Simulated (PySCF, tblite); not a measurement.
# C₄H₈O₃: Lewis adducts, NMR shifts, part 4 of 4

tblite 0.8.0 and PySCF 2.14.0. Atoms count from 0. The steps go on from the part before.

## 21. NMR shifts: GIAO PBE0/pcSseg-1

The job: settings as JSON, then the geometry in Å.

```
{"job": {"kind": "nmr", "xc": "PBE0", "basis": "pcSseg-1", "pop": false}, "charge": 0, "multiplicity": 1}
C     -2.665603    -0.256027    -0.076659
O     -1.395013    -0.061847    -0.621173
C     -0.373999    -0.060380     0.333979
C      0.936030     0.159564    -0.387093
C      2.115923     0.173786     0.538265
O      2.072570     0.013020     1.731886
O      3.265719     0.389169    -0.116991
H     -2.742402    -1.228650     0.447578
H     -2.930340     0.544471     0.641540
H     -3.390695    -0.242658    -0.901662
H     -0.535395     0.736772     1.086652
H     -0.348637    -1.018330     0.890235
H      1.096167    -0.625168    -1.144671
H      0.916134     1.109142    -0.946368
H      3.976507     0.381680     0.541491
```

Method: GIAO PBE0/pcSseg-1 NMR shielding, non-relativistic, gas phase.

Output:

```text
coarse grid: 12568 points
cycle   1  E = -382.1923147251  dE =  1.067e+00  |g| = 1.015e+00  |ddm| = 3.295e+00
cycle   2  E = -381.8468672872  dE =  3.454e-01  |g| = 1.717e+00  |ddm| = 1.948e+00
cycle   3  E = -382.3657338954  dE = -5.189e-01  |g| = 2.813e-01  |ddm| = 1.359e+00
cycle   4  E = -382.3792857362  dE = -1.355e-02  |g| = 8.870e-02  |ddm| = 2.312e-01
cycle   5  E = -382.3805330358  dE = -1.247e-03  |g| = 2.155e-02  |ddm| = 5.901e-02
cycle   6  E = -382.3806312092  dE = -9.817e-05  |g| = 4.811e-03  |ddm| = 1.852e-02
cycle   7  E = -382.3806354357  dE = -4.227e-06  |g| = 1.317e-03  |ddm| = 3.439e-03
final grid: 121432 points
cycle   8  E = -382.4531099856  dE = -2.280e-05  |g| = 1.461e-02  |ddm| = 2.550e-02
cycle   9  E = -382.4530556040  dE =  5.438e-05  |g| = 2.289e-02  |ddm| = 2.276e-02
cycle  10  E = -382.4531467009  dE = -9.110e-05  |g| = 2.743e-03  |ddm| = 1.475e-02
cycle  11  E = -382.4531480962  dE = -1.395e-06  |g| = 4.185e-04  |ddm| = 1.809e-03
cycle  12  E = -382.4531481251  dE = -2.894e-08  |g| = 1.486e-04  |ddm| = 4.299e-04
cycle  13  E = -382.4531481300  dE = -4.823e-09  |g| = 1.716e-05  |ddm| = 1.391e-04
cycle  14  E = -382.4531481300  dE = -5.446e-11  |g| = 6.674e-06  |ddm| = 1.746e-05
converged SCF energy = -382.4531481300

GIAO shielding tensors (ppm)
atom      isotropic    diamagn.    paramagn.     s11        s22        s33       span
  0 C      124.670     242.867    -118.197     94.592     96.942    182.476     87.884
  1 O      314.558     397.251     -82.693    295.899    311.432    336.344     40.445
  2 C      115.149     246.704    -131.555     83.826     92.369    169.252     85.426
  3 C      150.366     250.059     -99.693    128.683    143.076    179.338     50.654
  4 C        8.639     251.106    -242.468    -94.542     42.831     77.627    172.170
  5 O     -103.617     403.466    -507.082   -369.253   -213.276    271.680    640.933
  6 O      121.378     388.272    -266.895    -36.589    139.885    260.837    297.425
  7 H       28.104      28.434      -0.330     24.570     25.701     34.039      9.469
  8 H       28.103      28.409      -0.305     24.564     25.706     34.040      9.477
  9 H       27.561      27.583      -0.022     23.621     25.157     33.906     10.286
 10 H       27.981      32.049      -4.068     24.433     28.090     31.420      6.987
 11 H       27.957      32.077      -4.120     24.369     28.056     31.447      7.078
 12 H       28.714      30.495      -1.780     24.733     29.047     32.363      7.630
 13 H       28.715      30.490      -1.774     24.695     29.070     32.381      7.686
 14 H       25.629      28.028      -2.399     20.043     22.971     33.873     13.830
```

It took 22 s on 1 thread of Arm Neoverse N1, shared host; peak memory 0.94 GiB.

No reference compound was run at this level, so shieldings alone are listed. Atoms listed in one row are averaged.

```
     atoms                              environment  σ (ppm)
        C4                   carboxylic acid carbon      8.6
        C2                      sp3 CH2 bonded to O    115.1
        C0                methyl carbon bonded to O    124.7
        C3                  sp3 CH2 α to a carbonyl    150.4
       H14      hydrogen on an acid hydroxyl oxygen    25.63
H7, H8, H9  hydrogen on a methyl carbon bonded to O    27.92
  H10, H11       hydrogen on an sp3 CH2 bonded to O    27.97
  H12, H13   hydrogen on an sp3 CH2 α to a carbonyl    28.71
        O5                          carbonyl oxygen   -103.6
        O6                     acid hydroxyl oxygen    121.4
        O1                             ether oxygen    314.6
```

## 22. NMR shifts (C₄H₉O₃−): GIAO PBE0/pcSseg-1

The job: settings as JSON, then the geometry in Å.

```
{"job": {"kind": "nmr", "xc": "PBE0", "basis": "pcSseg-1", "pop": false}, "charge": -1, "multiplicity": 1}
C     -2.642866    -0.117115    -0.214308
O     -1.376453     0.060501    -0.742259
C     -0.348990    -0.159868     0.214573
C      1.016066     0.105103    -0.357291
C      2.095432    -0.179083     0.719257
O      1.956766     0.505163     1.820946
O      3.393867     0.088114     0.061274
H     -2.797941    -1.150461     0.165747
H     -2.846633     0.576205     0.629524
H     -3.383076     0.073981    -1.008081
H     -0.496094     0.494612     1.094760
H     -0.413308    -1.209351     0.577203
H      1.187083    -0.518303    -1.253412
H      1.103984     1.165371    -0.649689
H      3.749820     0.714641     0.704479
H      2.106910    -1.310612     0.860078
```

Method: GIAO PBE0/pcSseg-1 NMR shielding, non-relativistic, gas phase.

Output:

```text
coarse grid: 13184 points
cycle   1  E = -382.6964093392  dE =  8.353e-01  |g| = 1.166e+00  |ddm| = 3.339e+00
cycle   2  E = -380.4050628222  dE =  2.291e+00  |g| = 2.644e+00  |ddm| = 1.367e+01
cycle   3  E = -382.8240503305  dE = -2.419e+00  |g| = 7.898e-01  |ddm| = 1.359e+01
cycle   4  E = -382.9460826026  dE = -1.220e-01  |g| = 2.223e-01  |ddm| = 6.790e-01
cycle   5  E = -382.9581862771  dE = -1.210e-02  |g| = 1.012e-01  |ddm| = 4.215e-01
cycle   6  E = -382.9600038489  dE = -1.818e-03  |g| = 3.151e-02  |ddm| = 1.205e-01
cycle   7  E = -382.9602273092  dE = -2.235e-04  |g| = 5.197e-03  |ddm| = 3.515e-02
cycle   8  E = -382.9602319437  dE = -4.634e-06  |g| = 2.545e-03  |ddm| = 6.497e-03
final grid: 126808 points
cycle   9  E = -383.0337982424  dE = -2.541e-05  |g| = 1.652e-02  |ddm| = 2.840e-02
cycle  10  E = -383.0337351491  dE =  6.309e-05  |g| = 2.508e-02  |ddm| = 2.958e-02
cycle  11  E = -383.0338479257  dE = -1.128e-04  |g| = 1.898e-03  |ddm| = 1.962e-02
cycle  12  E = -383.0338486483  dE = -7.226e-07  |g| = 3.571e-04  |ddm| = 2.227e-03
cycle  13  E = -383.0338486648  dE = -1.657e-08  |g| = 2.019e-04  |ddm| = 5.645e-04
cycle  14  E = -383.0338486728  dE = -7.951e-09  |g| = 2.221e-05  |ddm| = 1.976e-04
cycle  15  E = -383.0338486729  dE = -1.078e-10  |g| = 8.839e-06  |ddm| = 3.784e-05
converged SCF energy = -383.0338486729

GIAO shielding tensors (ppm)
atom      isotropic    diamagn.    paramagn.     s11        s22        s33       span
  0 C      125.436     242.234    -116.798     95.021     98.922    182.366     87.345
  1 O      309.798     397.831     -88.033    292.076    298.490    338.826     46.750
  2 C      102.914     248.981    -146.067     62.798     82.985    162.960    100.162
  3 C      134.464     246.831    -112.367    111.131    127.001    165.260     54.129
  4 C       82.222     237.925    -155.702     53.642     79.004    114.022     60.379
  5 O      152.838     402.303    -249.465     57.020    125.160    276.332    219.312
  6 O      167.481     389.762    -222.281     -8.677    211.828    299.294    307.971
  7 H       28.391      28.872      -0.481     24.829     26.156     34.189      9.359
  8 H       28.316      28.931      -0.616     24.765     26.225     33.957      9.192
  9 H       27.974      28.244      -0.270     24.028     25.547     34.348     10.320
 10 H       27.914      32.392      -4.478     24.207     27.463     32.072      7.866
 11 H       28.462      32.495      -4.033     25.384     28.839     31.163      5.779
 12 H       29.820      31.584      -1.765     26.594     30.670     32.195      5.600
 13 H       30.451      31.769      -1.318     27.863     30.059     33.431      5.568
 14 H       32.573      32.303       0.270     28.419     30.702     38.598     10.179
 15 H       24.914      28.567      -3.653     21.315     23.751     29.677      8.362
```

It took 25 s on 1 thread of Arm Neoverse N1, shared host; peak memory 1 GiB.

No reference compound was run at this level, so shieldings alone are listed. Atoms listed in one row are averaged.

```
     atoms                            environment  σ (ppm)
        C4             carbon bonded to C, 2 O, H     82.2
        C2             carbon bonded to C, O, 2 H    102.9
        C0                carbon bonded to O, 3 H    125.4
        C3              carbon bonded to 2 C, 2 H    134.5
       H15  hydrogen on a carbon bonded to C, 2 O    24.91
       H10    hydrogen on a carbon bonded to C, O    27.91
H7, H8, H9       hydrogen on a carbon bonded to O    28.23
       H11    hydrogen on a carbon bonded to C, O    28.46
       H12     hydrogen on a carbon bonded to 2 C    29.82
       H13     hydrogen on a carbon bonded to 2 C    30.45
       H14      hydrogen on an oxygen bonded to C    32.57
        O5                     oxygen bonded to C    152.8
        O6                  oxygen bonded to C, H    167.5
        O1                   oxygen bonded to 2 C    309.8
```

## 23. NMR shifts (C₄H₈FO₃−, COCC[C@]([O-])(O)F): GIAO PBE0/pcSseg-1

The job: settings as JSON, then the geometry in Å.

```
{"job": {"kind": "nmr", "xc": "PBE0", "basis": "pcSseg-1", "pop": false}, "charge": -1, "multiplicity": 1}
C     -2.645173    -0.312339    -0.123776
O     -1.413367    -0.017492    -0.681469
C     -0.340532    -0.212981     0.229692
C      0.971332     0.160278    -0.406382
C      2.105789     0.134168     0.632737
O      1.964214     0.787245     1.696705
O      3.320733     0.363918    -0.067589
H     -2.712432    -1.370339     0.208876
H     -2.867707     0.324460     0.758757
H     -3.423171    -0.137422    -0.884001
H     -0.490023     0.410759     1.131787
H     -0.315183    -1.269751     0.557016
H      1.206114    -0.510075    -1.247141
H      0.909141     1.190537    -0.793673
H      3.874961     0.727371     0.634095
F      2.198361    -1.390497     0.926554
```

Method: GIAO PBE0/pcSseg-1 NMR shielding, non-relativistic, gas phase.

Output:

```text
coarse grid: 13648 points
cycle   1  E = -481.8665136037  dE =  9.705e-01  |g| = 1.236e+00  |ddm| = 3.351e+00
cycle   2  E = -481.5353470030  dE =  3.312e-01  |g| = 1.868e+00  |ddm| = 2.717e+00
cycle   3  E = -482.1299241292  dE = -5.946e-01  |g| = 2.427e-01  |ddm| = 1.821e+00
cycle   4  E = -482.1399884093  dE = -1.006e-02  |g| = 7.782e-02  |ddm| = 2.380e-01
cycle   5  E = -482.1408453067  dE = -8.569e-04  |g| = 2.508e-02  |ddm| = 6.213e-02
cycle   6  E = -482.1409696635  dE = -1.244e-04  |g| = 5.100e-03  |ddm| = 2.436e-02
cycle   7  E = -482.1409741209  dE = -4.457e-06  |g| = 1.712e-03  |ddm| = 4.653e-03
final grid: 133040 points
cycle   8  E = -482.2256951988  dE = -3.702e-05  |g| = 1.385e-02  |ddm| = 2.610e-02
cycle   9  E = -482.2256520637  dE =  4.314e-05  |g| = 2.094e-02  |ddm| = 2.195e-02
cycle  10  E = -482.2257289452  dE = -7.688e-05  |g| = 1.746e-03  |ddm| = 1.420e-02
cycle  11  E = -482.2257295262  dE = -5.810e-07  |g| = 3.437e-04  |ddm| = 1.516e-03
cycle  12  E = -482.2257295410  dE = -1.482e-08  |g| = 1.740e-04  |ddm| = 3.959e-04
cycle  13  E = -482.2257295468  dE = -5.808e-09  |g| = 2.797e-05  |ddm| = 1.619e-04
cycle  14  E = -482.2257295470  dE = -1.461e-10  |g| = 9.305e-06  |ddm| = 3.197e-05
converged SCF energy = -482.2257295470

GIAO shielding tensors (ppm)
atom      isotropic    diamagn.    paramagn.     s11        s22        s33       span
  0 C      125.211     242.187    -116.977     94.634     98.450    182.549     87.916
  1 O      312.785     397.837     -85.052    291.984    305.222    341.150     49.166
  2 C      105.109     248.299    -143.190     66.370     86.119    162.838     96.467
  3 C      140.697     245.527    -104.830    120.444    136.040    165.607     45.164
  4 C       55.539     241.795    -186.256      1.033     64.109    101.477    100.444
  5 O      143.884     405.062    -261.178     69.987    127.447    234.218    164.230
  6 O      154.183     387.670    -233.487     52.648    114.813    295.088    242.440
  7 H       28.337      28.717      -0.380     24.805     26.100     34.105      9.299
  8 H       28.305      28.874      -0.569     24.792     26.101     34.023      9.230
  9 H       27.973      28.172      -0.199     24.013     25.484     34.420     10.407
 10 H       27.742      32.304      -4.562     23.987     27.204     32.034      8.047
 11 H       27.826      31.907      -4.081     23.934     27.835     31.708      7.774
 12 H       29.290      30.793      -1.503     26.152     29.957     31.762      5.610
 13 H       30.090      31.362      -1.272     26.470     30.532     33.268      6.798
 14 H       30.204      30.692      -0.488     26.207     27.255     37.150     10.942
 15 F      210.203     483.835    -273.632     76.311    144.600    409.698    333.387
```

It took 29 s on 1 thread of Arm Neoverse N1, shared host; peak memory 1 GiB.

No reference compound was run at this level, so shieldings alone are listed. Atoms listed in one row are averaged.

```
     atoms                          environment  σ (ppm)
        C4           carbon bonded to C, F, 2 O     55.5
        C2           carbon bonded to C, O, 2 H    105.1
        C0              carbon bonded to O, 3 H    125.2
        C3            carbon bonded to 2 C, 2 H    140.7
       H10  hydrogen on a carbon bonded to C, O    27.74
       H11  hydrogen on a carbon bonded to C, O    27.83
H7, H8, H9     hydrogen on a carbon bonded to O    28.20
       H12   hydrogen on a carbon bonded to 2 C    29.29
       H13   hydrogen on a carbon bonded to 2 C    30.09
       H14    hydrogen on an oxygen bonded to C    30.20
        O5                   oxygen bonded to C    143.9
        O6                oxygen bonded to C, H    154.2
        O1                 oxygen bonded to 2 C    312.8
       F15                 fluorine bonded to C    210.2
```

## 24. Spectra of the species

The job: settings as JSON, then the geometry in Å.

```
{"job": {"kind": "la", "atoms": [4], "partners": ["H-", "F-"], "geom": {"xc": "PBE0", "basis": "ma-def2-SVP", "d3": "d3bj", "grid": 1}, "hess": 1, "level": {"xc": "wB97X", "basis": "ma-def2-SVP", "d3": "d3bj", "solvents": ["dichloromethane"]}, "spectra": true}, "charge": 0, "multiplicity": 1}
C     -2.665603    -0.256027    -0.076659
O     -1.395013    -0.061847    -0.621173
C     -0.373999    -0.060380     0.333979
C      0.936030     0.159564    -0.387093
C      2.115923     0.173786     0.538265
O      2.072570     0.013020     1.731886
O      3.265719     0.389169    -0.116991
H     -2.742402    -1.228650     0.447578
H     -2.930340     0.544471     0.641540
H     -3.390695    -0.242658    -0.901662
H     -0.535395     0.736772     1.086652
H     -0.348637    -1.018330     0.890235
H      1.096167    -0.625168    -1.144671
H      0.916134     1.109142    -0.946368
H      3.976507     0.381680     0.541491
```

Output:

```text
nmr COCCC(=O)O +0: GIAO PBE0/pcSseg-1 NMR shielding, non-relativistic, gas phase
nmr COCC[C@H]([O-])O -1: GIAO PBE0/pcSseg-1 NMR shielding, non-relativistic, gas phase
nmr COCC[C@]([O-])(O)F -1: GIAO PBE0/pcSseg-1 NMR shielding, non-relativistic, gas phase
```

Wall time 76 s (1 thread of Arm Neoverse N1, shared host); peak memory 1 GiB.

This step only lists the spectra that were run on the species above.

## 25. What came out

This closing draws on all 4 parts.

```
                                                              quantity                                                                                     value
                             strongest single infrared mode (GFN2-xTB)                                                                     1797 cm⁻¹, 470 km/mol
                                          zero-point energy (GFN2-xTB)                                                                             74.6 kcal/mol
                                                           point group                                                                                        Cs
                                  rotational constants (main isotopes)                                                                      8.69, 1.12, 1.01 GHz
                 binding enthalpy (−ΔH), H- (wB97X-D3(BJ)/ma-def2-SVP)                                                                              150.6 kJ/mol
                 binding enthalpy (−ΔH), F- (wB97X-D3(BJ)/ma-def2-SVP)                                                                               97.2 kJ/mol
shieldings of C, H (PBE0/pcSseg-1, a mean where the table joins atoms)  C4 8.6, C2 115.1, C0 124.7, C3 150.4, H14 25.6, H7 27.9, H10 28.0, H12 28.7 ppm and more
```

What this shows: No mode is imaginary among the 39: a minimum at this level. The strongest single mode, at 1797 cm⁻¹, moves mainly C4 and O5. GFN2-xTB is a fitted tight-binding method: band positions and strengths are rough. Its intensities can rank the bands wrongly. Relaxing lowered the energy by 0.029 eV in 7 steps; the close pair that moved most is C2–C3, from 1.524 to 1.511 Å (PBE0/ma-def2-SVP). At wB97X-D3(BJ)/ma-def2-SVP the binding enthalpy (−ΔH) runs from 97.2 kJ/mol (F-) to 150.6 kJ/mol (H-). At PBE0/pcSseg-1: Shielding is most anisotropic at O5 (span 641 ppm, paramagnetic term -507 ppm).
